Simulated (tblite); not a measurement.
# C3H6BN (SMILES C#CCBN) at GFN1-xTB (ALPB woctanol, accuracy 3)

Aim: the adiabatic electron affinity of C3H6BN at GFN1-xTB (ALPB woctanol, accuracy 3), from 2 runs. The job is set up through a Python script.

Program for the calculation: tblite 0.8.0.

7 further runs of the same task are left out: 7 set aside as unsound or not needed.

## Step 1: The molecule

C3H6BN has 11 atoms, charge 0, and is taken as a singlet. SMILES: `C#CCBN`. The shape is built from the SMILES string. This is one conformer, not always the lowest. The run starts from this shape.

Bond lengths: C1–C2 1.206 Å, C2–C3 1.483 Å, C3–B4 1.596 Å, B4–N5 1.520 Å, C1–H6 1.064 Å, C3–H7 1.096 Å, C3–H8 1.090 Å, B4–H9 1.197 Å, N5–H10 1.055 Å, N5–H11 1.059 Å. Some angles: C1–C2–C3 179.1°, C2–C3–B4 107.7°, C3–B4–N5 117.9°, C2–C1–H6 179.0°, C2–C3–H7 106.9°, C2–C3–H8 108.4°, B4–C3–H7 110.6°, B4–C3–H8 112.9°, C3–B4–H9 114.9°, N5–B4–H9 113.7°.

## Step 2: A geometry optimisation at GFN1-xTB (ALPB woctanol, accuracy 3)

script.py

```python
import json
import numpy as np
from tblite.interface import Calculator
from rdkit import Chem
from rdkit.Chem import AllChem
from scipy.optimize import minimize

mol = Chem.AddHs(Chem.MolFromSmiles('C#CCBN'))
AllChem.EmbedMolecule(mol, randomSeed=4466)
AllChem.MMFFOptimizeMolecule(mol, maxIters=1000)
symbols = [a.GetSymbol() for a in mol.GetAtoms()]
numbers = np.array([a.GetAtomicNum() for a in mol.GetAtoms()])
positions = mol.GetConformer().GetPositions() / 0.52917721

xtb = Calculator("GFN1-xTB", numbers, positions, charge=0, uhf=0)
xtb.set("verbosity", 0)
xtb.set("mixer-damping", 0.8)
xtb.set("accuracy", 3)
xtb.add("spin-polarization", 0.5)
xtb.add("alpb-solvation", "woctanol")
last, frames, energies, grads = [None], [], [], []

def fun(x):
    xtb.update(x.reshape(-1, 3))
    last[0] = xtb.singlepoint(last[0])
    return float(last[0].get('energy')), last[0].get('gradient').ravel()

def show(x):
    e, g = fun(x)
    frames.append(x.reshape(-1, 3).tolist())
    energies.append(e)
    grads.append(g.reshape(-1, 3).tolist())
    print(f"{len(energies) - 1:4d} {e:16.9f} {np.abs(g).max():12.3e} {np.linalg.norm(g):12.3e}")

print("step      energy/Eh       max grad     grad norm")
show(positions.ravel())
opt = minimize(fun, positions.ravel(), jac=True, method="BFGS", callback=show, options={"gtol": 0.0001, "maxiter": 200})
print("converged:", opt.success, "-", opt.message)
fun(opt.x)
wfn = last[0]
final = opt.x.reshape(-1, 3)
print("final geometry (angstrom)")
for s, p in zip(symbols, final * 0.529177210903):
    print(f"{s:<2} {p[0]:12.6f} {p[1]:12.6f} {p[2]:12.6f}")
print(f"Energy: {wfn.get('energy') * 27.211386:.8f} eV")
eps = np.atleast_2d(wfn.get("orbital-energies")) * 27.211386
occ = np.atleast_2d(wfn.get("orbital-occupations"))
filled = occ.sum(axis=0) if eps.shape[0] == 1 else occ[0]
homo = np.nonzero(filled > 0.5)[0].max()
print(f"HOMO {eps[0, homo]:.4f} eV")
if homo + 1 < eps.shape[1]:
    print(f"LUMO {eps[0, homo + 1]:.4f} eV, gap {eps[0, homo + 1] - eps[0, homo]:.4f} eV")
mu = wfn.get("dipole") * 2.541746
print(f"Dipole moment: {np.linalg.norm(mu):.4f} D, components " + " ".join(f"{c:.4f}" for c in mu))
q = wfn.get("charges")
print("Charges:", " ".join(f"{s}{i + 1}={c:+.4f}" for i, (s, c) in enumerate(zip(symbols, q))))
out = {k: np.asarray(wfn.get(k)).tolist() for k in ("energy", "gradient", "charges", "dipole", "orbital-energies", "orbital-occupations")}
out.update(symbols=symbols, positions=(positions * 0.529177210903).tolist(), final=final.tolist(), frames=frames, step_energies=energies, grads=grads, success=bool(opt.success))
json.dump(out, open("results.json", "w"))
```

On the command line:

```sh
$ python script.py
```

Standard output:

```text
step      energy/Eh       max grad     grad norm
   0    -14.122530024    6.667e-02    1.146e-01
   1    -14.133579206    4.716e-02    8.074e-02
   2    -14.144093615    4.113e-02    8.104e-02
   3    -14.146165516    5.276e-02    8.951e-02
   4    -14.149258565    1.717e-02    3.782e-02
   5    -14.151567143    9.141e-03    2.419e-02
   6    -14.152225939    8.554e-03    2.450e-02
   7    -14.153258840    1.075e-02    2.153e-02
   8    -14.154420647    1.002e-02    1.922e-02
   9    -14.155090924    6.876e-03    1.699e-02
  10    -14.155555592    6.302e-03    1.387e-02
  11    -14.155834215    3.798e-03    1.078e-02
  12    -14.156050955    3.283e-03    9.084e-03
  13    -14.156194848    3.608e-03    8.522e-03
  14    -14.156314233    2.689e-03    7.279e-03
  15    -14.156398572    2.256e-03    6.126e-03
  16    -14.156471828    1.964e-03    6.096e-03
  17    -14.156554784    3.054e-03    6.545e-03
  18    -14.156632843    2.733e-03    5.977e-03
  19    -14.156680999    1.674e-03    4.060e-03
  20    -14.156704465    1.374e-03    2.961e-03
  21    -14.156720652    1.144e-03    3.013e-03
  22    -14.156738873    1.451e-03    3.091e-03
  23    -14.156756587    1.313e-03    2.938e-03
  24    -14.156770214    8.312e-04    2.442e-03
  25    -14.156780237    8.689e-04    2.193e-03
  26    -14.156790555    1.051e-03    2.580e-03
  27    -14.156804052    1.501e-03    2.768e-03
  28    -14.156819543    1.444e-03    2.569e-03
  29    -14.156831970    8.730e-04    2.013e-03
  30    -14.156838838    5.274e-04    1.334e-03
  31    -14.156841960    4.122e-04    1.061e-03
  32    -14.156843732    3.917e-04    9.629e-04
  33    -14.156845801    3.569e-04    1.088e-03
  34    -14.156849216    6.225e-04    1.453e-03
  35    -14.156854933    8.895e-04    1.866e-03
  36    -14.156864009    1.110e-03    2.214e-03
  37    -14.156874718    9.655e-04    2.055e-03
  38    -14.156880088    5.105e-04    1.474e-03
  39    -14.156883606    4.773e-04    1.130e-03
  40    -14.156885807    5.505e-04    1.217e-03
  41    -14.156889329    6.520e-04    1.416e-03
  42    -14.156894534    8.076e-04    1.539e-03
  43    -14.156899036    6.318e-04    1.332e-03
  44    -14.156901817    4.200e-04    1.022e-03
  45    -14.156903592    3.691e-04    9.240e-04
  46    -14.156905255    3.872e-04    9.245e-04
  47    -14.156907150    3.582e-04    8.547e-04
  48    -14.156908505    2.505e-04    6.628e-04
  49    -14.156909226    2.192e-04    5.691e-04
  50    -14.156909813    2.266e-04    5.994e-04
  51    -14.156910728    2.609e-04    7.045e-04
  52    -14.156912071    3.569e-04    7.739e-04
  53    -14.156913286    3.057e-04    6.635e-04
  54    -14.156913998    2.176e-04    5.083e-04
  55    -14.156914428    1.827e-04    4.866e-04
  56    -14.156914971    1.853e-04    5.512e-04
  57    -14.156915780    2.421e-04    6.260e-04
  58    -14.156916682    2.781e-04    5.849e-04
  59    -14.156917248    1.979e-04    4.431e-04
  60    -14.156917553    1.742e-04    3.799e-04
  61    -14.156917829    1.571e-04    3.818e-04
  62    -14.156918169    1.583e-04    3.772e-04
  63    -14.156918435    1.168e-04    2.806e-04
  64    -14.156918559    6.857e-05    1.773e-04
converged: True - Optimization terminated successfully.
final geometry (angstrom)
C      2.784603    -0.031390    -0.300113
C      1.634955    -0.331431    -0.129593
C      0.230542    -0.656003     0.075034
B     -0.740692     0.609637     0.074846
N     -2.110883     0.393584     0.024040
H      3.801673     0.215556    -0.449188
H      0.128189    -1.174789     1.035777
H     -0.085030    -1.372422    -0.691467
H     -0.333778     1.726196     0.132427
H     -2.780898     1.136002     0.035072
H     -2.528681    -0.514942    -0.021182
Energy: -385.22937545 eV
HOMO -11.4704 eV
LUMO -5.6654 eV, gap 5.8050 eV
Dipole moment: 3.6863 D, components -3.5722 -0.9011 0.1292
Charges: C1=-0.1477 C2=-0.0174 C3=-0.1233 B4=+0.2504 N5=-0.4722 H6=+0.0570 H7=+0.0487 H8=+0.0445 H9=-0.1045 H10=+0.2340 H11=+0.2304
```

Run time: 1.3 s. Hardware: 1 thread of Intel Xeon Platinum 8488C (Sapphire Rapids), shared host; peak memory 0.14 GiB.

The path in brief:

```tsv
step	energy from the first frame kept (eV)	largest force (eV/Å)
0	0.0000	3.6586
3	-0.6432	2.8458
6	-0.8081	0.5945
9	-0.8860	0.4633
12	-0.9122	0.2199
15	-0.9216	0.1392
18	-0.9280	0.1728
21	-0.9304	0.0747
24	-0.9317	0.0556
27	-0.9326	0.0785
30	-0.9336	0.0358
33	-0.9338	0.0274
36	-0.9343	0.0726
39	-0.9348	0.0275
42	-0.9351	0.0472
45	-0.9354	0.0242
48	-0.9355	0.0146
51	-0.9355	0.0161
54	-0.9356	0.0117
57	-0.9357	0.0159
60	-0.9357	0.0110
63	-0.9358	0.0062
64	-0.9358	0.0048
```

After the run. Bond lengths: C1–C2 1.200 Å, C2–C3 1.456 Å, C3–B4 1.595 Å, B4–N5 1.388 Å, C1–H6 1.057 Å, C3–H7 1.097 Å, C3–H8 1.096 Å, B4–H9 1.190 Å, N5–H10 1.000 Å, N5–H11 1.001 Å. Some angles: C1–C2–C3 178.4°, C2–C3–B4 114.2°, C3–B4–N5 118.5°, C2–C1–H6 179.0°, C2–C3–H7 108.6°, C2–C3–H8 109.0°, B4–C3–H7 108.6°, B4–C3–H8 110.1°, C3–B4–H9 122.4°, N5–B4–H9 119.0°.

## Step 3: The doublet anion

calc.py

```python
"""GFN1-xTB geometry optimisation"""
import json
import numpy as np
from tblite.interface import Calculator
from rdkit import Chem
from rdkit.Chem import AllChem
from scipy.optimize import minimize

m = Chem.AddHs(Chem.MolFromSmiles('C#CCBN'))
AllChem.EmbedMolecule(m, randomSeed=1797)
AllChem.MMFFOptimizeMolecule(m, maxIters=200)
symbols = [a.GetSymbol() for a in m.GetAtoms()]
numbers = np.array([a.GetAtomicNum() for a in m.GetAtoms()])
positions = m.GetConformer().GetPositions() / 0.5291772

tb = Calculator("GFN1-xTB", numbers, positions, charge=-1, uhf=1)
tb.set("verbosity", 0)
tb.set("mixer-damping", 0.8)
tb.set("accuracy", 3)
tb.add("spin-polarization", 0.5)
tb.add("alpb-solvation", "woctanol")
last, frames, energies, grads = [None], [], [], []

def fun(x):
    tb.update(x.reshape(-1, 3))
    last[0] = tb.singlepoint(last[0])
    return float(last[0].get('energy')), last[0].get('gradient').ravel()

def show(x):
    e, g = fun(x)
    frames.append(x.reshape(-1, 3).tolist())
    energies.append(e)
    grads.append(g.reshape(-1, 3).tolist())
    print(f"{len(energies) - 1:4d} {e:16.9f} {np.abs(g).max():12.3e} {np.linalg.norm(g):12.3e}")

print("step      energy/Eh       max grad     grad norm")
show(positions.ravel())
opt = minimize(fun, positions.ravel(), jac=True, method="BFGS", callback=show, options={"gtol": 0.0001, "maxiter": 200})
print("converged:", opt.success, "-", opt.message)
fun(opt.x)
sp = last[0]
final = opt.x.reshape(-1, 3)
print("final geometry (angstrom)")
for s, p in zip(symbols, final * 0.529177210903):
    print(f"{s:<2} {p[0]:12.6f} {p[1]:12.6f} {p[2]:12.6f}")
print(f"total energy: {sp.get('energy') * 2625.4996:.8f} kJ/mol")
eps = np.atleast_2d(sp.get("orbital-energies")) * 27.211386
occ = np.atleast_2d(sp.get("orbital-occupations"))
filled = occ.sum(axis=0) if eps.shape[0] == 1 else occ[0]
homo = np.nonzero(filled > 0.5)[0].max()
print("  MO   occupation   energy/eV")
for i in range(max(0, homo - 4), min(eps.shape[1], homo + 5)):
    print(f"{i + 1:4d} {filled[i]:10.4f} {eps[0, i]:12.4f}")
mu = sp.get("dipole") * 2.541746
print(f"Dipole moment: {np.linalg.norm(mu):.4f} D, components " + " ".join(f"{c:.4f}" for c in mu))
q = sp.get("charges")
print("Charges:", " ".join(f"{s}{i + 1}={c:+.4f}" for i, (s, c) in enumerate(zip(symbols, q))))
out = {k: np.asarray(sp.get(k)).tolist() for k in ("energy", "gradient", "charges", "dipole", "orbital-energies", "orbital-occupations")}
out.update(symbols=symbols, positions=(positions * 0.529177210903).tolist(), final=final.tolist(), frames=frames, step_energies=energies, grads=grads, success=bool(opt.success))
json.dump(out, open("results.json", "w"))
```

On the command line:

```sh
$ python calc.py
```

Standard output:

```text
step      energy/Eh       max grad     grad norm
   0    -14.327556337    2.699e-02    6.300e-02
   1    -14.330591796    1.095e-02    3.663e-02
   2    -14.332616611    1.582e-02    3.278e-02
   3    -14.333719409    1.593e-02    3.302e-02
   4    -14.335286602    1.080e-02    2.569e-02
   5    -14.336008810    1.029e-02    2.254e-02
   6    -14.336247982    4.366e-03    1.261e-02
   7    -14.336580973    7.690e-03    1.517e-02
   8    -14.336897386    7.824e-03    1.626e-02
   9    -14.337145455    7.234e-03    1.321e-02
  10    -14.337371923    5.311e-03    9.632e-03
  11    -14.337518527    3.319e-03    7.797e-03
  12    -14.337589564    2.582e-03    6.361e-03
  13    -14.337643689    2.450e-03    5.868e-03
  14    -14.337722728    3.379e-03    7.618e-03
  15    -14.337841695    4.422e-03    1.063e-02
  16    -14.338009426    5.497e-03    1.268e-02
  17    -14.338221954    4.761e-03    1.305e-02
  18    -14.338489976    5.285e-03    1.312e-02
  19    -14.338819167    6.265e-03    1.419e-02
  20    -14.339181168    6.363e-03    1.484e-02
  21    -14.339527243    6.089e-03    1.397e-02
  22    -14.339814515    8.842e-03    1.395e-02
  23    -14.339957125    1.030e-02    1.611e-02
  24    -14.340207664    1.015e-02    1.626e-02
  25    -14.340630326    8.086e-03    1.564e-02
  26    -14.341194830    5.396e-03    1.349e-02
  27    -14.341391240    4.802e-03    9.545e-03
  28    -14.341475307    4.617e-03    1.008e-02
  29    -14.341602892    3.544e-03    8.152e-03
  30    -14.341731263    3.237e-03    8.215e-03
  31    -14.341814157    3.061e-03    8.179e-03
  32    -14.341903182    2.706e-03    6.507e-03
  33    -14.341974495    2.849e-03    6.811e-03
  34    -14.342050646    2.858e-03    7.565e-03
  35    -14.342137530    3.104e-03    7.631e-03
  36    -14.342249179    4.629e-03    9.311e-03
  37    -14.342337214    3.089e-03    7.488e-03
  38    -14.342420381    2.902e-03    6.036e-03
  39    -14.342479330    1.871e-03    4.868e-03
  40    -14.342517878    2.391e-03    4.865e-03
  41    -14.342565507    3.290e-03    5.583e-03
  42    -14.342614858    2.797e-03    5.543e-03
  43    -14.342654972    1.851e-03    4.243e-03
  44    -14.342678101    1.277e-03    3.089e-03
  45    -14.342694109    1.855e-03    3.144e-03
  46    -14.342714912    2.667e-03    3.920e-03
  47    -14.342743172    2.532e-03    4.275e-03
  48    -14.342772330    2.072e-03    3.948e-03
  49    -14.342788707    9.867e-04    2.462e-03
  50    -14.342797319    1.154e-03    2.324e-03
  51    -14.342803927    9.182e-04    2.098e-03
  52    -14.342814361    7.595e-04    2.187e-03
  53    -14.342827768    1.189e-03    2.796e-03
  54    -14.342839056    1.422e-03    3.039e-03
  55    -14.342854944    1.345e-03    3.085e-03
  56    -14.342870903    1.186e-03    3.047e-03
  57    -14.342889069    1.198e-03    3.095e-03
  58    -14.342905965    1.145e-03    3.024e-03
  59    -14.342920881    1.003e-03    2.840e-03
  60    -14.342933689    9.718e-04    2.593e-03
  61    -14.342944452    7.464e-04    2.229e-03
  62    -14.342952833    6.457e-04    1.954e-03
  63    -14.342959618    6.616e-04    1.901e-03
  64    -14.342966387    8.977e-04    2.016e-03
  65    -14.342974066    1.070e-03    2.178e-03
  66    -14.342983546    8.838e-04    2.250e-03
  67    -14.342993722    1.020e-03    2.178e-03
  68    -14.343001693    7.855e-04    1.757e-03
  69    -14.343006569    5.155e-04    1.414e-03
  70    -14.343010051    5.178e-04    1.422e-03
  71    -14.343014813    7.077e-04    1.789e-03
  72    -14.343022688    1.171e-03    2.457e-03
  73    -14.343036065    1.558e-03    3.220e-03
  74    -14.343058470    1.797e-03    3.957e-03
  75    -14.343091139    1.670e-03    4.244e-03
  76    -14.343114143    1.330e-03    3.437e-03
  77    -14.343126794    8.539e-04    2.091e-03
  78    -14.343134127    8.893e-04    1.753e-03
  79    -14.343140960    8.146e-04    2.067e-03
  80    -14.343151293    1.102e-03    2.614e-03
  81    -14.343163553    1.223e-03    2.600e-03
  82    -14.343173187    9.246e-04    2.027e-03
  83    -14.343178153    7.260e-04    1.472e-03
  84    -14.343181353    6.828e-04    1.325e-03
  85    -14.343185122    7.170e-04    1.584e-03
  86    -14.343191364    8.499e-04    1.958e-03
  87    -14.343201877    1.124e-03    2.223e-03
  88    -14.343217526    1.294e-03    2.504e-03
  89    -14.343230429    1.473e-03    2.673e-03
  90    -14.343240780    1.065e-03    2.107e-03
  91    -14.343249514    6.006e-04    1.501e-03
  92    -14.343252344    4.818e-04    1.368e-03
  93    -14.343254953    3.416e-04    1.006e-03
  94    -14.343258716    5.518e-04    9.296e-04
  95    -14.343261992    6.667e-04    1.209e-03
  96    -14.343264928    6.268e-04    1.146e-03
  97    -14.343266501    3.907e-04    8.223e-04
  98    -14.343267422    3.116e-04    6.793e-04
  99    -14.343268220    3.012e-04    7.077e-04
 100    -14.343269386    3.693e-04    8.496e-04
 101    -14.343270723    5.658e-04    9.828e-04
 102    -14.343272085    5.122e-04    8.244e-04
 103    -14.343273078    2.656e-04    5.112e-04
 104    -14.343273554    1.198e-04    2.899e-04
 105    -14.343273698    1.342e-04    2.401e-04
 106    -14.343273779    1.095e-04    1.913e-04
 107    -14.343273863    1.089e-04    2.060e-04
 108    -14.343273987    1.166e-04    2.241e-04
 109    -14.343274154    7.463e-05    1.911e-04
converged: True - Optimization terminated successfully.
final geometry (angstrom)
C      2.334173     0.137171    -0.528865
C      1.418208    -0.350601     0.104434
C      0.192850    -0.716046     0.798855
B     -0.966265     0.428691     0.549708
N     -1.565314     0.349928    -0.856597
H      3.143033     0.542856    -1.078089
H     -0.147496    -1.698984     0.449347
H      0.402074    -0.813601     1.871585
H     -0.583737     1.575685     0.802701
H     -1.995962    -0.537109    -1.069385
H     -2.231563     1.082011    -1.043695
total energy: -37658.26055303 kJ/mol
  MO   occupation   energy/eV
  10     1.0000      -9.9457
  11     1.0000      -9.7575
  12     1.0000      -9.1379
  13     1.0000      -8.8760
  14     1.0000      -4.6192
  15     0.0000      -3.0392
  16     0.0000      -2.7402
  17     0.0000      -1.0429
  18     0.0000      -0.8860
Dipole moment: 2.4067 D, components -0.9981 -1.9668 -0.9634
Charges: C1=-0.2693 C2=-0.0336 C3=-0.0761 B4=-0.1197 N5=-0.5529 H6=+0.0086 H7=-0.0286 H8=-0.0369 H9=-0.1847 H10=+0.1443 H11=+0.1489
```

Run time: 1.9 s. Hardware: 1 thread of Intel Xeon Platinum 8488C (Sapphire Rapids), shared host; peak memory 0.14 GiB.

The path in brief:

```tsv
step	energy from the first frame kept (eV)	largest force (eV/Å)
0	0.0000	1.6759
5	-0.2300	0.5919
10	-0.2671	0.2792
15	-0.2799	0.2686
20	-0.3163	0.3924
25	-0.3558	0.4277
30	-0.3857	0.1953
35	-0.3968	0.2048
40	-0.4071	0.1535
45	-0.4119	0.0981
50	-0.4147	0.0675
55	-0.4163	0.0746
60	-0.4184	0.0608
65	-0.4195	0.0611
70	-0.4205	0.0290
75	-0.4227	0.1051
80	-0.4244	0.0622
85	-0.4253	0.0370
90	-0.4268	0.0631
95	-0.4274	0.0383
100	-0.4276	0.0243
105	-0.4277	0.0089
109	-0.4277	0.0053
```

After the run. Bond lengths: C1–C2 1.216 Å, C2–C3 1.455 Å, C3–B4 1.648 Å, B4–N5 1.531 Å, C1–H6 1.059 Å, C3–H7 1.097 Å, C3–H8 1.097 Å, B4–H9 1.235 Å, N5–H10 1.009 Å, N5–H11 1.007 Å. Some angles: C1–C2–C3 169.7°, C2–C3–B4 110.2°, C3–B4–N5 112.2°, C2–C1–H6 178.8°, C2–C3–H7 109.5°, C2–C3–H8 109.2°, B4–C3–H7 110.8°, B4–C3–H8 110.1°, C3–B4–H9 113.3°, N5–B4–H9 110.9°.

## Step 4: Outcome

Level: GFN1-xTB (ALPB woctanol, accuracy 3).

```
                                                              quantity         value
                                  first shape: total energy at the end  -14.15692 Eh
                                            first shape: dipole moment        3.69 D
                                              first shape: HOMO energy     -11.47 eV
                                              first shape: LUMO energy      -5.67 eV
                                            first shape: HOMO–LUMO gap       5.81 eV
                                doublet anion: total energy at the end  -14.34327 Eh
                  doublet anion: HOMO energy (as the program lists it)      -4.62 eV
                  doublet anion: LUMO energy (as the program lists it)      -3.04 eV
adiabatic electron affinity (to the doublet anion, no zero-point term)      5.071 eV
```

xTB total energies overstate such differences by several eV unless an empirical shift is taken off; none is applied here. The adiabatic electron affinity (to the doublet anion, no zero-point term) is 5.07 eV (489 kJ/mol). The optimisation (first shape) took 64 steps and changed the energy by -0.936 eV. Mulliken charges (first shape) run from -0.47 on N5 to +0.25 on B4. The accuracy setting (first shape) is loose, so the last digits carry no meaning. The optimisation (doublet anion) took 109 steps and changed the energy by -0.428 eV.
